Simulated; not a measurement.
# TiNbC2: one candidate of a structure search

Where does this trial cell of TiNbC2 go when cell and atoms are let free?

Computed with an electronic-structure code (DFT PBE, scalar-relativistic, plane waves, PAW, unless a step's input says otherwise).

**1. The structure to begin with**

Symmetry: P3m1, No. 156, trigonal system. The conventional cell has a = 3.526 Å, b = 3.526 Å, c = 5.705 Å, α = 90.00°, β = 90.00°, γ = 120.00°. Around Ti (site symmetry 3m) lie 2 C at 1.78 to 2.22 Å. Nb (site symmetry 3m) has 3 C at 2.04 Å in its first shell of neighbours. Around C (site symmetry 3m) lie 1 C at 1.71 Å and 1 Ti at 1.78 Å. C (site symmetry 3m) has 1 C at 1.71 Å and 3 Nb at 2.04 Å and 1 Ti at 2.22 Å in its first shell of neighbours.

Structure file:

```
Ti Nb C
1.0
     3.52611    0.00000    0.00000
    -1.76306    3.05370    0.00000
     0.00000    0.00000    5.70546
Ti Nb C
1 1 2
Direct
  0.66667 0.33333 0.15465
  0.00000 0.00000 0.54937
  0.66667 0.33333 0.84269
  0.66667 0.33333 0.54314
```

Recipe of the guess: random cell by space group and Wyckoff sites (P3m1, No. 156). The dimensions are guesses.

**2. A first look at the guess**

The input, input.yaml:

```yaml
crystal:
  lattice:
    - [3.52611022, 0.0, 0.0]
    - [-1.76305511, 3.05370103, 0.0]
    - [0.0, 0.0, 5.70545553]
  atoms:
    - { symbol: Ti, position: [0.66666667, 0.33333333, 0.15464922] }
    - { symbol: Nb, position: [0.0, 0.0, 0.54936981] }
    - { symbol: C, position: [0.66666667, 0.33333333, 0.84269497] }
    - { symbol: C, position: [0.66666667, 0.33333333, 0.54314025] }
basis:
  ecutwfc: 420
kpoints:
  mp_grid: { grid: [6, 6, 4] }
hamiltonian:
  xc: pbe
scf:
  occupations: { method: gaussian, width: 0.1 }
  lower_state_search: "off"
output:
  forces: true
  stress: true
  eigenvalues: true
```

The run is started by

```console
dft run input.yaml --threads 1 --pin off --max-ram 2560MiB --backend cpu --events-out ev --progress --plain --runs-dir out
```

The program printed, shortened:

```text
[...]
SCF converged after 8 iterations
Free energy (F): -7550.830196 eV
[...]
E sigma→0 (E₀):  -7550.823766 eV
Entropy (-TS):   -0.012861 eV (-3.215 meV/atom)
Fermi energy:    10.454781 eV
[...]
--- Forces (eV/Å), atoms counted from 1 ---
  atom   1  Ti     0.00000000    -0.00000000     2.67952130
  atom   2  Nb     0.00000000     0.00000000     3.39609841
  atom   3  C     -0.00000000     0.00000000    -8.09891576
  atom   4  C      0.00000000    -0.00000000     2.02333976
[...]
--- Stress (GPa, compression-positive) ---
        4.295846       0.000000      -0.000000
        0.000000       4.295846       0.000000
       -0.000000       0.000000      -9.881529
  P = ⅓ Tr σ = -0.4299 GPa (-4.299 kbar)
--- Band table (eV; the first three rows and the last of 24) ---
  k-point 0: bands = ["-46.4292", "-44.5477", "-22.7253", "-22.7024", "-22.7024", "-20.6833", "-20.6833", "-20.5354", "-2.9195", "2.5065", "5.3595", "5.5045", "5.5045", "8.0621", "9.5093", "9.5093", "11.2198", "11.2198", "12.3175", "12.5702", "12.5702"]
[...]
```

Wall time 4.9 s (1 thread of Intel Xeon Platinum 8259CL at 2.50GHz (Skylake/Cascade Lake), shared host); peak memory 0.41 GiB.

From the probe: pressure -0.4 GPa, largest force 8.10 eV/Å, gap on this mesh none (metal). A cheap, loose relaxation comes first.

**3. Rough relaxation on the coarse mesh**

input.yaml: that of step 2 with these lines changed.

```diff
@@ -23 +23,6 @@
   eigenvalues: true
+relax:
+  adjacent_minimum: "off"
+  f_tol: 0.04
+  max_steps: 70
+  cell: { stress_tol: 0.4 }
```

The run is started by

```console
dft run input.yaml --threads 1 --pin off --max-ram 2560MiB --backend cpu --events-out ev --progress --plain --runs-dir out
```

The program printed:

```text
Warning: RAYON_NUM_THREADS=1 ignored (pool sized by the plan → 1); use --threads N
Engine: dft, x86_64-unknown-linux-gnu
Pseudopotentials: kind: paw
Pseudopotential: Ti, paw, valence charge 12, recommended cutoff 420 eV (normal), Ti.paw
Pseudopotential: Nb, paw, valence charge 13, recommended cutoff 420 eV (normal), Nb.paw
Pseudopotential: C, paw, valence charge 4, recommended cutoff 420 eV (normal), C.paw
Functional definition: PBE
  parameter kappa = 0.804
  parameter beta = 0.06672455060314922
  exchange = pbe_x(kappa = kappa, mu = beta*pi^2/3)
  correlation = pbe_c(beta = beta)
Crystal: 4 atoms, lattice volume = 61.435 Å³
Basis set: ecut = 420 eV, 1177 PW (Γ), exchange–correlation on 48×48×80 points (8 copies of the dense FFT grid, shifted against one another)
Bands: 21, of which v1, the nominal top of the filled ones, is band 17 counted from 1 (16 counted from 0)
Symmetry: 6 space group operations
Space group: P3m1 (ITA 156), of the structure as read, at distance tolerance 3.9e-5 Å
k-points: 24 of 144 (time reversal used)
Non-local potential: Ti, projectors of the file, l = 0: 3, l = 1: 2, l = 2: 3, l = 3: 1
Non-local potential: Nb, projectors of the file, l = 0: 3, l = 1: 2, l = 2: 2, l = 3: 1
Non-local potential: C, projectors of the file, l = 0: 2, l = 1: 2, l = 2: 1
PAW form: soft (Blöchl's): semilocal exchange-correlation on the pseudo side does not see the compensation charge
PAW one-centre angular grid: Ti, 590 points (default); XC on 64 Gauss nodes
PAW one-centre angular grid: Nb, 590 points (default); XC on 64 Gauss nodes
PAW one-centre angular grid: C, 110 points (default); XC on 64 Gauss nodes
Initial density: superposition of atomic densities (neutral atoms: chi_scale 0, normalization atom), corrected by the library's trained network
Initial wavefunctions: pseudopotential atomic-orbital guess
Functional: x = pbe(κ = 0.804, μ = 0.2195149727645171), c = pbe(β = 0.06672455060314922)
SCF iter   1: F=—  HF=-7550.850933 eV  |F-HF|=—  |Δ(HF+E_count)|=         —  Δρ=1.34e-2  dr2=2.48e-1  ethr=1.77e-3  ⟨swp⟩=4.3  Hψ=2199  notcnv=0
preconditioner: auto → Kerker (q_TF=auto, 2.460 Å⁻¹)  [metal: Δε(μ)=0.032 eV  Ē_g=6.013 eV  σ=0.100 eV  W_gap=0.18  n_scr=22 (ndim 8)  ℏωp=19.5 eV  f_vac=0.000  D(μ)=2.58/eV (n_scr^D=22)]
SCF iter   2: F=—  HF=-7550.832973 eV  |F-HF|=—  |Δ(HF+E_count)|=   1.80e-2  Δρ=5.58e-3  dr2=4.49e-2  ethr=7.52e-4  ⟨swp⟩=2.0  Hψ=785  notcnv=0  defer=2
SCF iter   3: F=—  HF=-7550.830137 eV  |F-HF|=—  |Δ(HF+E_count)|=   2.84e-3  Δρ=1.23e-3  dr2=1.10e-3  ethr=1.36e-4  ⟨swp⟩=1.7  Hψ=562  notcnv=0  defer=2
SCF iter   4: F=—  HF=-7550.830209 eV  |F-HF|=—  |Δ(HF+E_count)|=   7.15e-5  Δρ=3.98e-4  dr2=1.98e-4  ethr=3.34e-6  ⟨swp⟩=2.4  Hψ=677  notcnv=0  defer=2
SCF iter   5: F=—  HF=-7550.830209 eV  |F-HF|=—  |Δ(HF+E_count)|=   5.33e-7  Δρ=1.29e-4  dr2=1.77e-5  ethr=5.99e-7  ⟨swp⟩=2.0  Hψ=682  notcnv=0  defer=2
SCF iter   6: F=—  HF=-7550.830196 eV  |F-HF|=—  |Δ(HF+E_count)|=   1.30e-5  Δρ=5.59e-5  dr2=3.88e-6  ethr=5.35e-8  ⟨swp⟩=2.0  Hψ=706  notcnv=0  defer=2
SCF iter   7: F=—  HF=-7550.830196 eV  |F-HF|=—  |Δ(HF+E_count)|=   4.30e-8  Δρ=1.53e-5  dr2=2.64e-7  ethr=1.18e-8  ⟨swp⟩=2.0  Hψ=690  notcnv=0  defer=2
SCF iter   8: F=-7550.830196 eV  HF=-7550.830196 eV  |F-HF|=1.65e-9  |Δ(HF+E_count)|=   9.67e-8  Δρ=4.54e-6  dr2=2.11e-8  ethr=3.03e-10  ⟨swp⟩=4.8  Hψ=1649  notcnv=0
SCF 1 converged in 8 iterations: F = -7550.830196 eV  dr2 = 2.11e-8
relax step   1: F+E_penalty+E_count = -7550.83019620 eV  Δ(F+E_penalty+E_count) = +0.000e0 eV  max|allowed force component| = 8.099e0 eV/Å  Δτ_max = 0.0000 Å  P = -0.430 GPa  Ω = 61.435 Å³  (8 SCF iters, dr2 threshold 1.00e-7 eV, accepted)
Crystal: 4 atoms, lattice volume = 61.261 Å³
Initial density: handed on by an earlier stage of this run
Initial wavefunctions: those handed on with the density
SCF iter   1: F=—  HF=-7552.502694 eV  |F-HF|=—  |Δ(HF+E_count)|=         —  Δρ=4.15e-2  dr2=1.75e0  ethr=3.10e-3  ⟨swp⟩=7.2  Hψ=2552  notcnv=0
preconditioner: auto → Kerker (q_TF=auto, 2.461 Å⁻¹)  [metal: Δε(μ)=0.066 eV  Ē_g=6.405 eV  σ=0.100 eV  W_gap=0.35  n_scr=22 (ndim 8)  ℏωp=19.6 eV  f_vac=0.000  D(μ)=3.02/eV (n_scr^D=22)]
SCF iter   2: F=—  HF=-7552.283708 eV  |F-HF|=—  |Δ(HF+E_count)|=   2.19e-1  Δρ=1.54e-2  dr2=2.56e-1  ethr=3.10e-3  ⟨swp⟩=2.0  Hψ=862  notcnv=0  defer=3
SCF iter   3: F=—  HF=-7552.254301 eV  |F-HF|=—  |Δ(HF+E_count)|=   2.94e-2  Δρ=4.11e-3  dr2=1.47e-2  ethr=7.75e-4  ⟨swp⟩=2.0  Hψ=695  notcnv=0  defer=3
SCF iter   4: F=—  HF=-7552.252868 eV  |F-HF|=—  |Δ(HF+E_count)|=   1.43e-3  Δρ=9.88e-4  dr2=1.55e-3  ethr=4.47e-5  ⟨swp⟩=2.4  Hψ=694  notcnv=0  defer=3
SCF iter   5: F=—  HF=-7552.252604 eV  |F-HF|=—  |Δ(HF+E_count)|=   2.64e-4  Δρ=3.89e-4  dr2=2.60e-4  ethr=4.69e-6  ⟨swp⟩=2.2  Hψ=669  notcnv=0  defer=3
SCF iter   6: F=—  HF=-7552.252580 eV  |F-HF|=—  |Δ(HF+E_count)|=   2.33e-5  Δρ=1.55e-4  dr2=2.80e-5  ethr=7.88e-7  ⟨swp⟩=2.0  Hψ=704  notcnv=0  defer=3
SCF iter   7: F=—  HF=-7552.252579 eV  |F-HF|=—  |Δ(HF+E_count)|=   1.50e-6  Δρ=3.57e-5  dr2=1.28e-6  ethr=8.48e-8  ⟨swp⟩=2.1  Hψ=671  notcnv=0  defer=3
SCF iter   8: F=-7552.252579 eV  HF=-7552.252579 eV  |F-HF|=2.24e-8  |Δ(HF+E_count)|=   4.11e-7  Δρ=8.84e-6  dr2=5.43e-8  ethr=1.21e-9  ⟨swp⟩=6.2  Hψ=2162  notcnv=0
SCF 2 converged in 8 iterations: F = -7552.252579 eV  dr2 = 5.43e-8
relax step   2: F+E_penalty+E_count = -7552.25257910 eV  Δ(F+E_penalty+E_count) = -1.422e0 eV  max|allowed force component| = 5.403e0 eV/Å  Δτ_max = 0.1952 Å  P = -4.822 GPa  Ω = 61.261 Å³  energy of the carried Pulay correction = +2.004e-4 eV  (8 SCF iters, dr2 threshold 4.00e-7 eV, accepted)
Crystal: 4 atoms, lattice volume = 57.540 Å³
Basis set: ecut = 420 eV, 1103 PW (Γ), exchange–correlation on 48×48×80 points (8 copies of the dense FFT grid, shifted against one another)
SCF iter   1: F=—  HF=-7553.379777 eV  |F-HF|=—  |Δ(HF+E_count)|=         —  Δρ=4.72e-2  dr2=1.67e0  ethr=3.10e-3  ⟨swp⟩=6.9  Hψ=2550  notcnv=0
preconditioner: auto → Kerker (q_TF=auto, 2.487 Å⁻¹)  [metal: Δε(μ)=0.024 eV  Ē_g=7.046 eV  σ=0.100 eV  W_gap=0.14  n_scr=22 (ndim 8)  ℏωp=20.2 eV  f_vac=0.000  D(μ)=2.73/eV (n_scr^D=22)]
SCF iter   2: F=—  HF=-7553.105768 eV  |F-HF|=—  |Δ(HF+E_count)|=   2.74e-1  Δρ=2.07e-2  dr2=2.85e-1  ethr=3.10e-3  ⟨swp⟩=2.0  Hψ=845  notcnv=0  defer=6
SCF iter   3: F=—  HF=-7553.053453 eV  |F-HF|=—  |Δ(HF+E_count)|=   5.23e-2  Δρ=4.41e-3  dr2=8.60e-3  ethr=8.63e-4  ⟨swp⟩=2.0  Hψ=792  notcnv=0  defer=6
SCF iter   4: F=—  HF=-7553.052918 eV  |F-HF|=—  |Δ(HF+E_count)|=   5.34e-4  Δρ=1.13e-3  dr2=1.01e-3  ethr=2.61e-5  ⟨swp⟩=2.2  Hψ=664  notcnv=0  defer=5
SCF iter   5: F=—  HF=-7553.052911 eV  |F-HF|=—  |Δ(HF+E_count)|=   7.23e-6  Δρ=3.50e-4  dr2=1.70e-4  ethr=3.07e-6  ⟨swp⟩=2.4  Hψ=675  notcnv=0  defer=5
SCF iter   6: F=—  HF=-7553.052879 eV  |F-HF|=—  |Δ(HF+E_count)|=   3.26e-5  Δρ=1.15e-4  dr2=1.47e-5  ethr=5.14e-7  ⟨swp⟩=2.0  Hψ=657  notcnv=0  defer=5
SCF iter   7: F=—  HF=-7553.052877 eV  |F-HF|=—  |Δ(HF+E_count)|=   1.39e-6  Δρ=2.73e-5  dr2=8.87e-7  ethr=4.47e-8  ⟨swp⟩=2.0  Hψ=691  notcnv=0  defer=5
SCF iter   8: F=-7553.052877 eV  HF=-7553.052877 eV  |F-HF|=1.10e-8  |Δ(HF+E_count)|=   2.37e-8  Δρ=7.75e-6  dr2=4.67e-8  ethr=1.21e-9  ⟨swp⟩=6.8  Hψ=2282  notcnv=0
SCF 3 converged in 8 iterations: F = -7553.052877 eV  dr2 = 4.67e-8
relax step   3: F+E_penalty+E_count = -7553.05287716 eV  Δ(F+E_penalty+E_count) = -8.003e-1 eV  max|allowed force component| = 3.712e0 eV/Å  Δτ_max = 0.1946 Å  P = +6.512 GPa  Ω = 57.540 Å³  energy of the carried Pulay correction = +4.633e-3 eV  (8 SCF iters, dr2 threshold 4.00e-7 eV, accepted)
[... 12 lines left out ...]
relax step   4: F+E_penalty+E_count = -7553.34419120 eV  Δ(F+E_penalty+E_count) = -2.913e-1 eV  max|allowed force component| = 1.567e-1 eV/Å  Δτ_max = 0.1658 Å  P = -0.347 GPa  Ω = 58.654 Å³  energy of the carried Pulay correction = +3.277e-3 eV  (7 SCF iters, dr2 threshold 4.00e-7 eV, accepted)
[... 12 lines left out ...]
relax step   5: F+E_penalty+E_count = -7553.34868474 eV  Δ(F+E_penalty+E_count) = -4.494e-3 eV  max|allowed force component| = 1.077e-1 eV/Å  Δτ_max = 0.0053 Å  P = -0.627 GPa  Ω = 58.563 Å³  energy of the carried Pulay correction = +3.386e-3 eV  (6 SCF iters, dr2 threshold 4.00e-7 eV, accepted)
[... 12 lines left out ...]
relax step   6: F+E_penalty+E_count = -7553.34985286 eV  Δ(F+E_penalty+E_count) = -1.168e-3 eV  max|allowed force component| = 4.416e-2 eV/Å  Δτ_max = 0.0029 Å  P = +0.170 GPa  Ω = 58.227 Å³  energy of the carried Pulay correction = +3.793e-3 eV  (6 SCF iters, dr2 threshold 4.00e-7 eV, accepted)
[... 11 lines left out ...]
relax step   7: F+E_penalty+E_count = -7553.34988424 eV  Δ(F+E_penalty+E_count) = -3.138e-5 eV  max|allowed force component| = 2.092e-3 eV/Å  Δτ_max = 0.0032 Å  P = -0.002 GPa  Ω = 58.278 Å³  energy of the carried Pulay correction = +3.732e-3 eV  (6 SCF iters, dr2 threshold 1.22e-7 eV, accepted)
Initial wavefunctions: pseudopotential atomic-orbital guess (no wavefunctions were taken with the density)
iter 1 solved again at ethr=2.09e-7 eV; its pass at ethr=3.10e-3 eV (dr2=6.91e-5 eV) is discarded
SCF iter   1: F=—  HF=-7553.347835 eV  |F-HF|=—  |Δ(HF+E_count)|=         —  Δρ=1.64e-4  dr2=2.15e-6  ethr=2.09e-7  ⟨swp⟩=3.6  Hψ=3482  notcnv=0
preconditioner: auto → Kerker (q_TF=auto, 2.482 Å⁻¹)  [metal: Δε(μ)=0.058 eV  Ē_g=6.512 eV  σ=0.100 eV  W_gap=0.32  n_scr=22 (ndim 8)  ℏωp=20.1 eV  f_vac=0.000  D(μ)=4.17/eV (n_scr^D=42)]
SCF iter   2: F=—  HF=-7553.347810 eV  |F-HF|=—  |Δ(HF+E_count)|=   2.50e-5  Δρ=8.70e-5  dr2=5.19e-7  ethr=6.50e-9  ⟨swp⟩=2.2  Hψ=728  notcnv=0
SCF iter   3: F=—  HF=-7553.347811 eV  |F-HF|=—  |Δ(HF+E_count)|=   1.34e-6  Δρ=9.29e-6  dr2=6.95e-9  ethr=1.57e-9  ⟨swp⟩=2.0  Hψ=681  notcnv=0
iter 4 did not close the SCF: its close was put off for the readings that it lacked (scf_convergence_deferred on its scf_iter line)
SCF iter   4: F=-7553.347811 eV  HF=-7553.347811 eV  |F-HF|=1.73e-11  |Δ(HF+E_count)|=   1.43e-8  Δρ=7.59e-7  dr2=2.32e-10  ethr=2.11e-11  ⟨swp⟩=2.0  Hψ=802  notcnv=0
iter 5 did not close the SCF: its close was put off for the readings that it lacked (scf_convergence_deferred on its scf_iter line)
SCF iter   5: F=-7553.347811 eV  HF=-7553.347811 eV  |F-HF|=2.00e-11  |Δ(HF+E_count)|=  8.00e-11  Δρ=1.65e-7  dr2=3.59e-11  ethr=1.00e-12  ⟨swp⟩=2.4  Hψ=904  notcnv=0
SCF iter   6: F=-7553.347811 eV  HF=-7553.347811 eV  |F-HF|=2.73e-12  |Δ(HF+E_count)|=  3.64e-12  Δρ=6.19e-8  dr2=4.93e-12  ethr=1.00e-12  ⟨swp⟩=2.0  Hψ=1227  notcnv=0
SCF 8 converged in 6 iterations: F = -7553.347811 eV  dr2 = 4.93e-12
relax step   8: F+E_penalty+E_count = -7553.34781123 eV  Δ(F+E_penalty+E_count) = +2.073e-3 eV  max|allowed force component| = 1.915e-3 eV/Å  Δτ_max = 0.0000 Å  P = -0.068 GPa  Ω = 58.278 Å³  stress off target by 1.23e-1 GPa  SCF on the basis re-selected at this cell (its energy is not comparable with the rows above)  (6 SCF iters)
basis re-selected at this cell: Δ(F+E_penalty+E_count) = +2.073e-3 eV, ΔP = -0.066 GPa vs the last step (what re-selecting the basis moved, of the pressure what is left beyond the Pulay correction that the steps carried, after the strain that the cell walked since its last selection, with what the two solves' SCF thresholds leave and, on support functions, any second-order correction that the steps lacked; it is no measure of the basis error at this ecutwfc). This SCF's stress stands 1.23e-1 GPa from its target on what of the cell is left free (relax.cell.stress_tol is 4.00e-1 GPa) and its largest allowed force component is 1.91e-3 eV/Å (relax.f_tol is 4.00e-2 eV/Å): within both
SCF converged after 6 iterations
Free energy (F): -7553.347811 eV
Harris-Foulkes:  -7553.347811 eV  (|F-HF|=2.73e-12)
Internal energy: -7553.326956 eV  (E = F + TS)
E sigma→0 (E₀):  -7553.337384 eV
Entropy (-TS):   -0.020855 eV (-5.214 meV/atom)
Fermi energy:    11.400532 eV
--- Per-component energies (eV) ---
  E_band       = -321.717958
  E_kinetic    = 844.626197
  E_local      = -2210.229290  (includes V_loc(G=0)·N_el)
  E_nonlocal   = 180.478901
  E_hartree    = 803.248660
  E_xc         = -368.931573
  E_vxc        = -453.683248  (∫ρ·V_xc dr)
  E_paw        = -4317.935508  (= ΣΔE_a)
  E_vpaw       = -289.407973  (= ΣTr[D̂ρ^β])
  E_aug_tail   = 0.000123  (compensation charges beyond the density's cutoff)
  E_ewald      = -2484.584465
  E_smearing   = -0.020855  (= −TS)
  E_closure    = -0.000000  (closes the sum)
  Σ components = -7553.347811   (vs F -7553.347811, Δ=0.00e0)
--- Forces (eV/Å), atoms counted from 1 ---
  atom   1  Ti     0.00000000    -0.00000000     0.00143483
  atom   2  Nb    -0.00000000    -0.00000000     0.00126347
  atom   3  C      0.00000000    -0.00000000    -0.00191509
  atom   4  C     -0.00000000    -0.00000000    -0.00078382
  max |Σ_I F_I| component: 6.17e-7 eV/Å
--- Stress (GPa, compression-positive) ---
       -0.040560       0.000000      -0.000000
        0.000000      -0.040560       0.000000
       -0.000000       0.000000      -0.123095
  P = ⅓ Tr σ = -0.0681 GPa (-0.681 kbar)
--- Band table (eV; the first three rows and the last of 24) ---
  k-point 0: bands = ["-45.7887", "-43.7145", "-22.0789", "-22.0789", "-21.9354", "-19.9235", "-19.9235", "-19.5683", "-4.0663", "4.4899", "5.1384", "5.6249", "5.6249", "9.2983", "9.8820", "9.8820", "12.1268", "12.1268", "13.2841", "13.2841", "13.6718"]
  k-point 1: bands = ["-45.7886", "-43.7146", "-22.0788", "-22.0788", "-21.9319", "-19.9237", "-19.9237", "-19.5741", "-4.0113", "3.4941", "5.5667", "5.5667", "6.3285", "9.3766", "10.1440", "10.1440", "12.0963", "12.0963", "13.2022", "13.2022", "13.6151"]
  k-point 2: bands = ["-45.7886", "-43.7147", "-22.0786", "-22.0786", "-21.9283", "-19.9239", "-19.9239", "-19.5799", "-3.9543", "2.9963", "5.5118", "5.5118", "7.0839", "9.3717", "10.4207", "10.4207", "12.2184", "12.2184", "12.8922", "12.8922", "13.5661"]
  k-point 23: bands = ["-45.7817", "-43.6898", "-22.1260", "-22.1242", "-21.9240", "-20.2045", "-20.0951", "-19.5358", "-2.8456", "2.8825", "6.2434", "7.0496", "7.8870", "8.7643", "10.6405", "10.6930", "11.0349", "12.0418", "12.4185", "13.0087", "13.0515"]
--- Relaxed structure (7 steps of the walk, 7 accepted, 1 SCFs on fresh bases) ---
  F+E_penalty+E_count = -7553.34781123 eV   max|allowed force component| = 1.915e-3 eV/Å   (the final SCF, on the basis selected at the relaxed cell)
  cell:  # Å, volume = 58.2777 Å³
    - [3.5301077856011136, -6.513757190302822e-34, -2.3686254650301682e-17]
    - [-1.7650538928005568, 3.057163020427795, 1.184312732515084e-17]
    - [-3.832576524354491e-17, -7.548364818844911e-35, 5.400028506470153]
  atoms:
    - { symbol: Ti, position: [0.6666666666666665, 0.33333333333333337, 0.14746062002358173] }
    - { symbol: Nb, position: [-2.5916582715824452e-17, 9.251858400679534e-18, 0.6474394929484577] }
    - { symbol: C, position: [0.6666666666666665, 0.33333333333333337, 0.7817137064584438] }
    - { symbol: C, position: [0.6666666666666665, 0.33333333333333337, 0.5132404305695167] }
```

Wall time 37 s (1 thread of Intel Xeon Platinum 8259CL at 2.50GHz (Skylake/Cascade Lake), shared host); peak memory 0.43 GiB.

Relaxation path:

```csv
step,energy from step 1 (eV/cell),largest force component (eV/Å),pressure (GPa),volume (Å³)
1,0.0000,8.0989,-0.43,61.43
2,-1.4224,5.4029,-4.82,61.26
3,-2.2227,3.7124,6.51,57.54
4,-2.5140,0.1567,-0.35,58.65
5,-2.5185,0.1077,-0.63,58.56
6,-2.5197,0.0442,0.17,58.23
7,-2.5197,0.0021,0.00,58.28
8,-2.5176,0.0019,-0.07,58.28
```

Step 1 is the start. Step 8 repeats the geometry before it on a plane-wave basis chosen anew for that cell, so its energy need not be comparable with the rows above.

|  | before | after | change |
| --- | --- | --- | --- |
| a (Å) | 3.526 | 3.530 | +0.1 % |
| b (Å) | 3.526 | 3.530 | +0.1 % |
| c (Å) | 5.705 | 5.400 | -5.4 % |
| volume (Å³/atom) | 15.36 | 14.57 | -5.1 % |
| shortest distance (Å) | 1.709 | 1.450 | -15.2 % |
| space group (0.01 Å) | P3m1 | P-6m2 | changed |

**4. Spin check on a coarse mesh**

The input, input.yaml:

```yaml
crystal:
  lattice:
    - [3.5301077856, 0.0, 0.0]
    - [-1.7650538928, 3.0571630204, 0.0]
    - [0.0, 0.0, 5.4000285065]
  atoms:
    - { symbol: Ti, position: [0.6666666667, 0.3333333333, 0.0], spin: 1.0 }
    - { symbol: Nb, position: [0.0, 0.0, 0.5], spin: 1.0 }
    - { symbol: C, position: [0.6666666667, 0.3333333333, 0.6342530864] }
    - { symbol: C, position: [0.6666666667, 0.3333333333, 0.3657469136] }
basis:
  ecutwfc: 420
kpoints:
  mp_grid: { grid: [6, 6, 4] }
hamiltonian:
  xc: pbe
scf:
  occupations: { method: gaussian, width: 0.1 }
  lower_state_search: "off"
output:
  forces: true
  stress: true
  eigenvalues: true
  populations: true
magnetization:
  spin_polarized: true
```

The run is started by

```console
dft run input.yaml --threads 1 --pin off --max-ram 2560MiB --backend cpu --events-out ev --progress --plain --runs-dir out
```

The program printed, shortened:

```text
[...]
SCF converged after 16 iterations
Magnetization: 0.4427 μB (16.7213 up, 16.2787 down)
Absolute magnetization: 0.4608 μB (∫|ρ↑−ρ↓|, with the PAW one-centre terms)
Spin contamination: 0.0095 ħ² per cell (⟨S²⟩ above its minimum at these occupations)
Per-site moments (μB) at R_I (Å): [(0.18128949592179347, 0.814705550836812), (0.02518875055478391, 0.8923233341340522), (-0.0017419447895402952, 0.5981006572576262), (-0.001741944789540254, 0.5981006572576262)]
Free energy (F): -7553.351678 eV
[...]
E sigma→0 (E₀):  -7553.344566 eV
Entropy (-TS):   -0.014225 eV (-3.556 meV/atom)
Fermi energy:    11.418702 eV
[...]
--- Forces (eV/Å), atoms counted from 1 ---
  atom   1  Ti     0.00000000     0.00000000     0.00000000
  atom   2  Nb     0.00000000     0.00000000     0.00000000
  atom   3  C     -0.00000000     0.00000000     0.02656176
  atom   4  C      0.00000000     0.00000000    -0.02656176
[...]
--- Stress (GPa, compression-positive) ---
       -0.234932       0.000000      -0.000000
        0.000000      -0.234932      -0.000000
       -0.000000      -0.000000       0.490211
  P = ⅓ Tr σ = 0.0068 GPa (0.068 kbar)
--- Band table (eV; the first three rows and the last of 42) ---
  k-point 0 ↑: bands = ["-45.8812", "-43.7499", "-22.1896", "-22.1896", "-21.9954", "-19.9627", "-19.9627", "-19.5992", "-4.0881", "4.4778", "5.1014", "5.5991", "5.5991", "9.1822", "9.8569", "9.8569", "11.9949", "11.9949", "13.2293", "13.2293", "13.6235", "16.5725"]
[...]
--- Löwdin populations: 4 sites ---
  site symbol       q [e]    m [muB]
     0     Ti     11.3145     0.3754
     1     Nb     12.3762     0.0637
     2      C      4.5567    -0.0077
     3      C      4.5567    -0.0077
  spilling = 0.005937 (of n_electrons = 33.000000)
```

It took 12 s on 1 thread of Intel Xeon Platinum 8259CL at 2.50GHz (Skylake/Cascade Lake), shared host; peak memory 0.42 GiB.

Per atom:

| atom | moment in the atom's sphere (μB) | Löwdin electrons |
| --- | --- | --- |
| Ti1 | 0.18 | 11.31 |
| Nb2 | 0.03 | 12.38 |
| C3 | 0.00 | 4.56 |
| C4 | 0.00 | 4.56 |

The Löwdin counts miss 0.20 of the 33 electrons, which the atomic orbitals do not span, so they are no charges.

The same cell is solved with trial moments on Nb and Ti. The largest site moment that stays is 0.18 μB and the cell's total 0.44 μB. The workflow keeps spin only above 0.25 μB on a site, so the next run goes without spin, although a moment survived, so a magnetic state may lie a little lower.

[end of part 1 of 2]
